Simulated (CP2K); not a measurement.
# CH3ClFSi (SMILES C[Si](F)Cl) at AM1

Aim: the vertical electron affinity of CH3ClFSi at AM1, from 2 runs. 

Program for the calculation: CP2K 2026.2.

4 further runs of the same task are left out: 4 set aside as unsound or not needed.

## Step 1: The system as given

The species is CH3ClFSi (7 atoms), meant as a doublet with charge 0. SMILES: `C[Si](F)Cl`. The shape is that of a GFN2-xTB optimisation.

Bond lengths: C1–Si2 1.896 Å, Si2–F3 1.630 Å, Si2–Cl4 2.025 Å, C1–H5 1.085 Å, C1–H6 1.085 Å, C1–H7 1.089 Å. Angles: C1–Si2–F3 105.0°, C1–Si2–Cl4 114.1°, F3–Si2–Cl4 104.1°, Si2–C1–H5 111.6°, Si2–C1–H6 111.1°, Si2–C1–H7 109.5°, H5–C1–H6 108.2°, H5–C1–H7 108.2°, H6–C1–H7 108.0°.

## Step 2: Energy and forces at AM1

Input file cp2k_ase.py:

```python
import numpy as np
from ase import Atoms
from ase.calculators.cp2k import CP2K

atoms = Atoms(['C', 'Si', 'F', 'Cl', 'H', 'H', 'H'],
              positions=[(-0.161240, 0.850180, -0.095940),
                         (-0.259620, -0.942390, 0.515040),
                         (1.183080, -1.227350, 1.218220),
                         (-0.367590, -2.317430, -0.968190),
                         (-1.059080, 1.140120, -0.631280),
                         (-0.023080, 1.538270, 0.731890),
                         (0.687530, 0.958600, -0.769730)])
atoms.set_cell([18.2, 19.9, 18.2])
atoms.center()
cp2k_input = """
&FORCE_EVAL
   METHOD QUICKSTEP
   &DFT
      CHARGE 0
      MULTIPLICITY 2
      UNRESTRICTED_KOHN_SHAM T
      ! Quickstep
      &QS
         METHOD AM1
         EPS_DEFAULT 1.0E-10
         &SE
            &COULOMB
               CUTOFF [angstrom] 50
               RC_RANGE [angstrom] 0
            &END COULOMB
            &EXCHANGE
               CUTOFF [angstrom] 50
               RC_RANGE [angstrom] 0
            &END EXCHANGE
         &END SE
      &END QS
      ! isolated system
      &POISSON
         PERIODIC NONE
         POISSON_SOLVER ANALYTIC
      &END POISSON
      ! SCF settings
      &SCF
         SCF_GUESS ATOMIC
         EPS_SCF 1.0E-06
         MAX_SCF 150
         &DIAGONALIZATION
            ALGORITHM STANDARD
         &END DIAGONALIZATION
         &MIXING
            METHOD DIRECT_P_MIXING
            ALPHA 0.4
         &END MIXING
      &END SCF
      &PRINT
         &MOMENTS
            PERIODIC F
            REFERENCE COM
            MAX_MOMENT 1
         &END MOMENTS
         &MO ON
            ENERGIES T
            OCCUPATION_NUMBERS T
            NDIGITS 6
            &EACH
               QS_SCF 0
            &END EACH
            ADD_LAST NUMERIC
         &END MO
         &HIRSHFELD OFF
         &END HIRSHFELD
      &END PRINT
   &END DFT
   &SUBSYS
   &END SUBSYS
&END FORCE_EVAL
"""
cp2k = CP2K(command="cp2k.psmp -s", label="gas", inp=cp2k_input, basis_set=None, basis_set_file=None, potential_file=None, pseudo_potential=None, xc=None, cutoff=None, max_scf=None, charge=None, uks=False,
            force_eval_method=None, print_level="LOW", poisson_solver=None, stress_tensor=False)
atoms.calc = cp2k
e = atoms.get_potential_energy()
f = atoms.get_forces()
print(f"energy = {e:.6f} eV")
print("forces (eV/angstrom):")
for s, v in zip(atoms.get_chemical_symbols(), f):
    print(f"{s:2s} {v[0]:10.5f} {v[1]:10.5f} {v[2]:10.5f}")
```

The run is started by

```console
$ OMP_NUM_THREADS=1 python cp2k_ase.py
```

The program printed:

```text
energy = -1115.129497 eV
forces (eV/angstrom):
C    -0.38506   -1.95326    0.52871
Si    1.52703    1.14320    0.02416
F    -0.70791    0.16855    0.20220
Cl   -0.44603   -0.31911   -0.50128
H    -0.86732    0.28709   -0.51873
H     0.13809    0.59627    0.83388
H     0.74120    0.07726   -0.56894
```

gas.out (excerpt; [...] marks lines left out):

```text
CP2K| version string:                                       CP2K version 2026.2
[...]
 GLOBAL| Method name                                                        CP2K
[...]
 GLOBAL| Run type                                                   ENERGY_FORCE
[...]
 *** WARNING in qs_kind_types.F:2264 :: Information provided in the input ***
 *** file regarding BASIS for KIND <C> will be ignored!                   ***
 *** WARNING in qs_kind_types.F:2264 :: Information provided in the input ***
 *** file regarding BASIS for KIND <Si> will be ignored!                  ***
 *** WARNING in qs_kind_types.F:2264 :: Information provided in the input ***
 *** file regarding BASIS for KIND <F> will be ignored!                   ***
 *** WARNING in qs_kind_types.F:2264 :: Information provided in the input ***
 *** file regarding BASIS for KIND <Cl> will be ignored!                  ***
 *** WARNING in qs_kind_types.F:2264 :: Information provided in the input ***
[... 62 lines left out ...]
  Step     Update method      Time    Convergence         Total energy    Change
[...]
  *** SCF run converged in    19 steps ***
[...]
 SE_DIPOLE| Moment [Debye]          1.59485278      -1.69372959      -0.97507398
 SE_DIPOLE| Derivative [a.u.]       0.00000000       0.00000000       0.00000000
 ENERGY| Total FORCE_EVAL ( QS ) energy [hartree]            -40.980256756383376
[...]
```

Run time: 0.84 s. Hardware: 1 thread of Arm Neoverse V1, shared host.

## Step 3: The singlet anion

Input file cp2k_ase.py:

```python
import numpy as np
from ase import Atoms
from ase.calculators.cp2k import CP2K

atoms = Atoms(['C', 'Si', 'F', 'Cl', 'H', 'H', 'H'],
              positions=[(-0.161240, 0.850180, -0.095940),
                         (-0.259620, -0.942390, 0.515040),
                         (1.183080, -1.227350, 1.218220),
                         (-0.367590, -2.317430, -0.968190),
                         (-1.059080, 1.140120, -0.631280),
                         (-0.023080, 1.538270, 0.731890),
                         (0.687530, 0.958600, -0.769730)])
atoms.set_cell([18.2, 19.9, 18.2])
atoms.center()
inp = """
&FORCE_EVAL
  METHOD Quickstep
  &DFT
    CHARGE -1
    &QS
      METHOD AM1
      EPS_DEFAULT 1.0E-10
      &SE
        &COULOMB
          CUTOFF [angstrom] 50
          RC_RANGE [angstrom] 0
        &END COULOMB
        &EXCHANGE
          CUTOFF [angstrom] 50
          RC_RANGE [angstrom] 0
        &END EXCHANGE
      &END SE
    &END QS
    # isolated system
    &POISSON
      PERIODIC NONE
      POISSON_SOLVER ANALYTIC
    &END POISSON
    # self-consistent field
    &SCF
      SCF_GUESS ATOMIC
      EPS_SCF 1.0E-06
      MAX_SCF 100
      ADDED_MOS 4
      &DIAGONALIZATION
        ALGORITHM STANDARD
      &END DIAGONALIZATION
      &MIXING
        METHOD DIRECT_P_MIXING
        ALPHA 0.4
      &END MIXING
    &END SCF
    # extra output
    &PRINT
      &MOMENTS
        PERIODIC F
        REFERENCE COM
        MAX_MOMENT 1
      &END MOMENTS
      &MO ON
        ENERGIES T
        OCCUPATION_NUMBERS T
        NDIGITS 6
        &EACH
          QS_SCF 0
        &END EACH
        ADD_LAST NUMERIC
      &END MO
      &HIRSHFELD OFF
      &END HIRSHFELD
    &END PRINT
  &END DFT
  &SUBSYS
  &END SUBSYS
&END FORCE_EVAL
"""
calc = CP2K(command="cp2k.psmp -s", label="mol", inp=inp, basis_set=None, basis_set_file=None, potential_file=None, pseudo_potential=None, xc=None, cutoff=None, max_scf=None, charge=None, uks=False,
            force_eval_method=None, print_level="LOW", poisson_solver=None, stress_tensor=False)
atoms.calc = calc
print("E / eV:", round(atoms.get_potential_energy(), 6))
forces = atoms.get_forces()
print(np.array2string(forces, precision=5, suppress_small=True))
print("largest force / (eV/A): %.4f" % np.linalg.norm(forces, axis=1).max())
```

The run is started by

```console
$ OMP_NUM_THREADS=1 python cp2k_ase.py
```

The program printed:

```text
E / eV: -1116.352751
[[-0.00995 -1.28591 -0.03621]
 [-0.42095  1.34921  1.05294]
 [ 0.7628  -0.05557  0.6105 ]
 [-0.28564 -0.90342 -1.41928]
 [-0.86863  0.22929 -0.49115]
 [ 0.12066  0.50216  0.85117]
 [ 0.70172  0.16424 -0.56797]]
largest force / (eV/A): 1.7625
```

mol.out (excerpt; [...] marks lines left out):

```text
CP2K| version string:                                       CP2K version 2026.2
[...]
 GLOBAL| Method name                                                        CP2K
[...]
 GLOBAL| Run type                                                   ENERGY_FORCE
[...]
 *** WARNING in qs_kind_types.F:2264 :: Information provided in the input ***
 *** file regarding BASIS for KIND <C> will be ignored!                   ***
 *** WARNING in qs_kind_types.F:2264 :: Information provided in the input ***
 *** file regarding BASIS for KIND <Si> will be ignored!                  ***
 *** WARNING in qs_kind_types.F:2264 :: Information provided in the input ***
 *** file regarding BASIS for KIND <F> will be ignored!                   ***
 *** WARNING in qs_kind_types.F:2264 :: Information provided in the input ***
 *** file regarding BASIS for KIND <Cl> will be ignored!                  ***
 *** WARNING in qs_kind_types.F:2264 :: Information provided in the input ***
[... 55 lines left out ...]
  Step     Update method      Time    Convergence         Total energy    Change
[...]
  *** SCF run converged in    18 steps ***
[...]
 SE_DIPOLE| Moment [Debye]         -0.68218716      -0.55666198       1.92428070
 SE_DIPOLE| Derivative [a.u.]       0.00000000       0.00000000       0.00000000
 ENERGY| Total FORCE_EVAL ( QS ) energy [hartree]            -41.025210498281112
[...]
```

Wall time 0.82 s (1 thread of Arm Neoverse V1, shared host).

## Step 4: What came out

Level: AM1.

| quantity | value |
| --- | --- |
| doublet CH3ClFSi: total energy | -40.98026 Eh |
| doublet CH3ClFSi: dipole moment | 2.52 D |
| doublet CH3ClFSi: HOMO energy (highest over α and β) | -9.13 eV |
| doublet CH3ClFSi: heat of formation | -130.7 kcal/mol |
| singlet anion: total energy | -41.02521 Eh |
| singlet anion: HOMO energy | -1.45 eV |
| singlet anion: LUMO energy | 6.00 eV |
| singlet anion: HOMO–LUMO gap | 7.45 eV |
| singlet anion: heat of formation | -158.9 kcal/mol |
| vertical electron affinity (to the singlet anion) | 1.223 eV |

At fixed nuclei the extra electron is bound by 1.22 eV (118 kJ/mol). A minimal valence basis can't be trusted even for the sign of an electron affinity.
